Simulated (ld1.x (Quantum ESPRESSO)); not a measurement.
**Pseudopotential generation for Er: PAW, PBEsol**

Aim: build the potential from the settings below, then test how well it stands in for the atom: other configurations, scattering, ghost states and the plane-wave cutoff that it needs.

Method: ld1.x (Quantum ESPRESSO) 7.5, PBEsol, scalar-relativistic.

## (1) The atom and the settings

The settings as typed:

* element: erbium (Er, Z = 68)
* type: PAW
* frozen core: [Kr] 4d10
* valence charge: 22
* reference configuration: 4f12 5s2 5p6 5d0 6s2 6p0
* partial waves: 5s (bound): rcut 2.00, rcutus 2.15 bohr; 6s (bound): rcut 2.00, rcutus 2.15 bohr; 5p (bound): rcut 2.00, rcutus 2.20 bohr; 6p (bound, empty): rcut 2.00, rcutus 2.20 bohr; 5d (bound, empty): rcut 1.95, rcutus 2.75 bohr; 5d channel at 4.7 Ry: rcut 1.95, rcutus 2.75 bohr; 4f (bound): rcut 0.80, rcutus 1.05 bohr; 4f channel at 0.2 Ry: rcut 0.80, rcutus 1.05 bohr
* local potential: all-electron potential smoothed inside 0.90 bohr (lloc = -1)
* core correction: Bessel-smoothed model core inside 1.05 bohr
* augmentation charge: BESSEL, radius 0.90 bohr

An earlier all-electron run gives the scale for the radii.

All-electron outer shells of the reference configuration (PBEsol, scalar-relativistic, ld1.x):

| shell | level (eV) | outermost node (bohr) | outermost maximum (bohr) |
| --- | --- | --- | --- |
| 4p | -314.23 | 0.27 | 0.49 |
| 4d | -165.22 | 0.25 | 0.51 |
| 5s | -51.90 | 0.60 | 1.11 |
| 5p | -26.42 | 0.65 | 1.28 |
| 6s | -3.85 | 1.52 | 3.38 |
| 4f | -3.18 | – | 0.51 |
| 6p | -1.11 | 1.87 | 4.68 |
| 5d | -0.93 | 0.73 | 2.10 |

## (2) Generation

The input, Er.in:

```
 &input
   title='Er', zed=68., rel=1, dft='PBESOL', iswitch=3,
   config='[Xe] 4f12 5d0 6s2 6p0',
   nld=4, rlderiv=3.00, eminld=-6.0, emaxld=5.0, deld=0.02
 /
 &inputp
   pseudotype=3, lpaw=.true., tm=.true., lloc=-1, rcloc=0.90,
   nlcc=.true., new_core_ps=.true., rcore=1.05,
   which_augfun='BESSEL', rmatch_augfun=0.90,
   file_pseudopw='Er.UPF', file_wfcaegen='ae.wfc', file_wfcncgen='nc.wfc', file_beta='beta', file_chi='chi', file_wfcusgen='us.wfc'
 /
8
5S  1  0   2.00   0.00  2.00  2.15  0.0
6S  2  0   2.00   0.00  2.00  2.15  0.0
5P  2  1   6.00   0.00  2.00  2.20  0.0
6P  3  1   0.00   0.00  2.00  2.20  0.0
5D  3  2   0.00   0.00  1.95  2.75  0.0
5D  3  2   0.00   4.70  1.95  2.75  0.0
4F  4  3  12.00   0.00  0.80  1.05  0.0
4F  4  3   0.00   0.20  0.80  1.05  0.0
 &test
   configts(1)='4f12 5s2 5p6 5d0 6s2 6p0'
 /
```

Launch:

```bash
$ ld1.x < Er.in > Er.out
```

What the program wrote to Er.out (without the banner and most projector matrices):

```text
     Program LD1 v.7.5
     --------------------------- All-electron run ----------------------------

     Er
     scalar relativistic calculation

     atomic number is 68.00
     dft =PBESOL   lsd =0 sic =0 latt =0  beta=0.20 tr2=1.0E-14
     Exchange-correlation= PBESOL
                           (   1   4  10   8   0   0   0)
     mesh =1267 r(mesh) = 100.03222 a.u. xmin = -7.00 dx = 0.01250
     1 Ry =  13.60569312 eV, c = 137.03599908

     n l     nl                  e(Ry)          e(Ha)          e(eV)
     1 0     1S 1( 2.00)     -4215.4668     -2107.7334    -57354.3471
     2 0     2S 1( 2.00)      -708.2015      -354.1007     -9635.5719
     2 1     2P 1( 6.00)      -626.4131      -313.2065     -8522.7840
     3 0     3S 1( 2.00)      -158.6633       -79.3317     -2158.7247
     3 1     3P 1( 6.00)      -133.7893       -66.8947     -1820.2966
     4 0     4S 1( 2.00)       -31.2759       -15.6379      -425.5296
     4 1     4P 1( 6.00)       -23.0954       -11.5477      -314.2293
     3 2     3D 1(10.00)      -102.6543       -51.3272     -1396.6829
     5 0     5S 1( 2.00)        -3.8149        -1.9074       -51.9044
     5 1     5P 1( 6.00)        -1.9415        -0.9708       -26.4156
     4 2     4D 1(10.00)       -12.1437        -6.0718      -165.2234
     4 3     4F 1(12.00)        -0.2338        -0.1169        -3.1809
     5 2     5D 1( 0.00)        -0.0683        -0.0342        -0.9299
     6 0     6S 1( 2.00)        -0.2829        -0.1414        -3.8485
     6 1     6P 1( 0.00)        -0.0818        -0.0409        -1.1130

     final scf error:  7.0E-15 reached in  32 iterations

     Etot =  -26164.364000 Ry,  -13082.182000 Ha, -355984.307337 eV

     Ekin =   28368.244532 Ry,   14184.122266 Ha,  385969.629546 eV
     Encl =  -64225.607752 Ry,  -32112.803876 Ha, -873833.909714 eV
     Eh   =   10239.858963 Ry,    5119.929481 Ha,  139320.378668 eV
     Exc  =    -546.859743 Ry,    -273.429871 Ha,   -7440.405838 eV

     normalization and overlap integrals

     s(1S/1S) =  1.000000  <r> =   0.0204  <r2> =    0.0006  r(max) =   0.0128
     s(2S/2S) =  1.000000  <r> =   0.0865  <r2> =    0.0088  r(max) =   0.0728
     s(2P/2P) =  1.000000  <r> =   0.0767  <r2> =    0.0072  r(max) =   0.0596
     s(3S/3S) =  1.000000  <r> =   0.2254  <r2> =    0.0581  r(max) =   0.2081
     s(3P/3P) =  1.000000  <r> =   0.2246  <r2> =    0.0585  r(max) =   0.2030
     s(4S/4S) =  1.000000  <r> =   0.5082  <r2> =    0.2917  r(max) =   0.4750
     s(4P/4P) =  1.000000  <r> =   0.5392  <r2> =    0.3309  r(max) =   0.4931
     s(3D/3D) =  1.000000  <r> =   0.2038  <r2> =    0.0488  r(max) =   0.1662
     s(5S/5S) =  1.000000  <r> =   1.2529  <r2> =    1.7701  r(max) =   1.1113
     s(5P/5P) =  1.000000  <r> =   1.4969  <r2> =    2.5603  r(max) =   1.2751
     s(4D/4D) =  1.000000  <r> =   0.5839  <r2> =    0.3960  r(max) =   0.5120
     s(4F/4F) =  1.000000  <r> =   0.8326  <r2> =    0.9766  r(max) =   0.5120
     s(5D/5D) =  1.000000  <r> =   3.6254  <r2> =   17.2824  r(max) =   2.1022
     s(6S/6S) =  1.000000  <r> =   4.0003  <r2> =   18.2613  r(max) =   3.3804
     s(6P/6P) =  1.000000  <r> =   5.8299  <r2> =   39.4844  r(max) =   4.6786

     ------------------------ End of All-electron run ------------------------

     --------------------- Generating PAW atomic setup --------------------

      Generating local potential from pseudized AE potential:
      Matching radius rcloc =   0.9000

      Local pseudo, rcloc= 0.910 Estimated cut-off energy=    30.03 Ry

      Computing core charge for nlcc:

       r > 1.06 : true rho core
      Core charge pseudized with two Bessel functions
      Integrated core pseudo-charge :  12.12
      Wfc-us  5S rcutus= 2.129  Estimated cut-off energy=    12.30 Ry
      Wfc-us  6S rcutus= 2.129  Estimated cut-off energy=    24.95 Ry
      Wfc-us  5P rcutus= 2.183  Estimated cut-off energy=    17.61 Ry
      Wfc-us  6P rcutus= 2.183  Estimated cut-off energy=    31.40 Ry
      Wfc-us  5D rcutus= 2.733  Estimated cut-off energy=    15.03 Ry
      Wfc-us  5D rcutus= 2.733  Estimated cut-off energy=    16.80 Ry
      Wfc-us  4F rcutus= 1.057  Estimated cut-off energy=   141.13 Ry
      Wfc-us  4F rcutus= 1.057  Estimated cut-off energy=   144.46 Ry

     Required augmentation: BESSEL   radius:    0.900000
     Suggested rho cutoff for augmentation: 186.76 Ry

     Estimated PAW energy = -877.706214 Ryd

     The PAW screened D coefficients
    17.57699    10.48807     0.00000     0.00000     0.00000     0.00000
     0.00000     0.00000
    10.48807     5.91817     0.00000     0.00000     0.00000     0.00000
     0.00000     0.00000
     0.00000     0.00000     3.02933     1.33812     0.00000     0.00000
     0.00000     0.00000
     0.00000     0.00000     1.33812     0.49416     0.00000     0.00000
     0.00000     0.00000
     0.00000     0.00000     0.00000     0.00000     0.08839     0.11311
     0.00000     0.00000
     0.00000     0.00000     0.00000     0.00000     0.11311     0.65952
     0.00000     0.00000
     0.00000     0.00000     0.00000     0.00000     0.00000     0.00000
    -2.66442    -1.48670
     0.00000     0.00000     0.00000     0.00000     0.00000     0.00000
    -1.48670    -0.82665

     The PAW descreened D coefficients (US)
    -3.21357    -6.64894     0.00000     0.00000     0.00000     0.00000
     0.00000     0.00000
    -6.64894    -4.13752     0.00000     0.00000     0.00000     0.00000
     0.00000     0.00000
     0.00000     0.00000     2.95652    -2.18247     0.00000     0.00000
     0.00000     0.00000
     0.00000     0.00000    -2.18247    -1.27616     0.00000     0.00000
     0.00000     0.00000
     0.00000     0.00000     0.00000     0.00000     3.11390     7.24809
     0.00000     0.00000
     0.00000     0.00000     0.00000     0.00000     7.24809     6.15641
     0.00000     0.00000
     0.00000     0.00000     0.00000     0.00000     0.00000     0.00000
    16.72967     9.91343
     0.00000     0.00000     0.00000     0.00000     0.00000     0.00000
     9.91343     5.87379

     ------------------- End of pseudopotential generation -------------------

     [... the all-electron block is printed once more ...]


     Computing logarithmic derivative in   3.00195
     Computing logarithmic derivative in   3.00195
     Computing the partial wave expansion
     R is outside the sphere for l=    0 j= 0.00
     R is outside the sphere for l=    0 j= 0.00
     R is outside the sphere for l=    1 j= 0.00
     R is outside the sphere for l=    1 j= 0.00
     R is outside the sphere for l=    2 j= 0.00
     R is outside the sphere for l=    2 j= 0.00
     R is outside the sphere for l=    3 j= 0.00
     R is outside the sphere for l=    3 j= 0.00

     ---------------------- Testing the pseudopotential ----------------------

     Er
     scalar relativistic calculation

     atomic number is 68.00   valence charge is 22.00
     dft = SLA  PW   PSX  PSC   lsd =0 sic =0 latt =0  beta=0.20 tr2=1.0E-14
     mesh =1267 r(mesh) = 100.03222 xmin = -7.00 dx = 0.01250

     n l     nl             e AE (Ry)        e PS (Ry)    De AE-PS (Ry)
     4 3     4F   1(12.00)       -0.23379       -0.23400        0.00021
     1 0     5S   1( 2.00)       -3.81490       -3.81509        0.00019
     2 1     5P   1( 6.00)       -1.94151       -1.94168        0.00017
     3 2     5D   1( 0.00)       -0.06835       -0.06843        0.00008
     2 0     6S   1( 2.00)       -0.28286       -0.28293        0.00007
     3 1     6P   1( 0.00)       -0.08180       -0.08185        0.00004

     eps = 4.4E-15  iter = 13

     Etot =  -26164.364000 Ry,  -13082.182000 Ha, -355984.307337 eV
     Etotps =  -877.706069 Ry,    -438.853034 Ha,  -11941.799421 eV

     Ekin =     716.910315 Ry,     358.455158 Ha,    9754.061744 eV
     Encl =   -1421.123754 Ry,    -710.561877 Ha,  -19335.373686 eV
     Ehrt =     373.366792 Ry,     186.683396 Ha,    5079.913993 eV
     Ecxc =    -546.859422 Ry,    -273.429711 Ha,   -7440.401472 eV
     (Ecc =     -31.659643 Ry,     -15.829821 Ha,    -430.751386 eV)

     ---------------------- End of pseudopotential test ----------------------
```

Wall time 4 s (1 thread of Neoverse-V2, shared host). This counts the later configuration tests of the new file too.

Partial waves on a coarse radial grid (AE all-electron, PS pseudo):

```tsv
r (bohr)	4f AE	4f PS
0.138	0.2273	0.0059
0.275	0.7684	0.0773
0.413	1.0701	0.2901
0.550	1.1108	0.5935
0.688	1.0267	0.8272
0.825	0.9047	0.8731
0.963	0.7806	0.7808
1.100	0.6692	0.6692
1.238	0.5723	0.5723
1.375	0.4905	0.4905
1.513	0.4212	0.4212
1.650	0.3633	0.3633
1.788	0.3143	0.3143
1.925	0.2732	0.2732
2.062	0.2385	0.2385
2.200	0.2088	0.2088
2.338	0.1835	0.1835
2.475	0.1621	0.1621
2.613	0.1436	0.1436
2.750	0.1278	0.1278
2.888	0.1141	0.1141
3.025	0.1023	0.1023
3.162	0.0920	0.0920
3.300	0.0829	0.0829
3.438	0.0749	0.0749
3.575	0.0678	0.0678
```

(Part 1 of 2 ends here.)
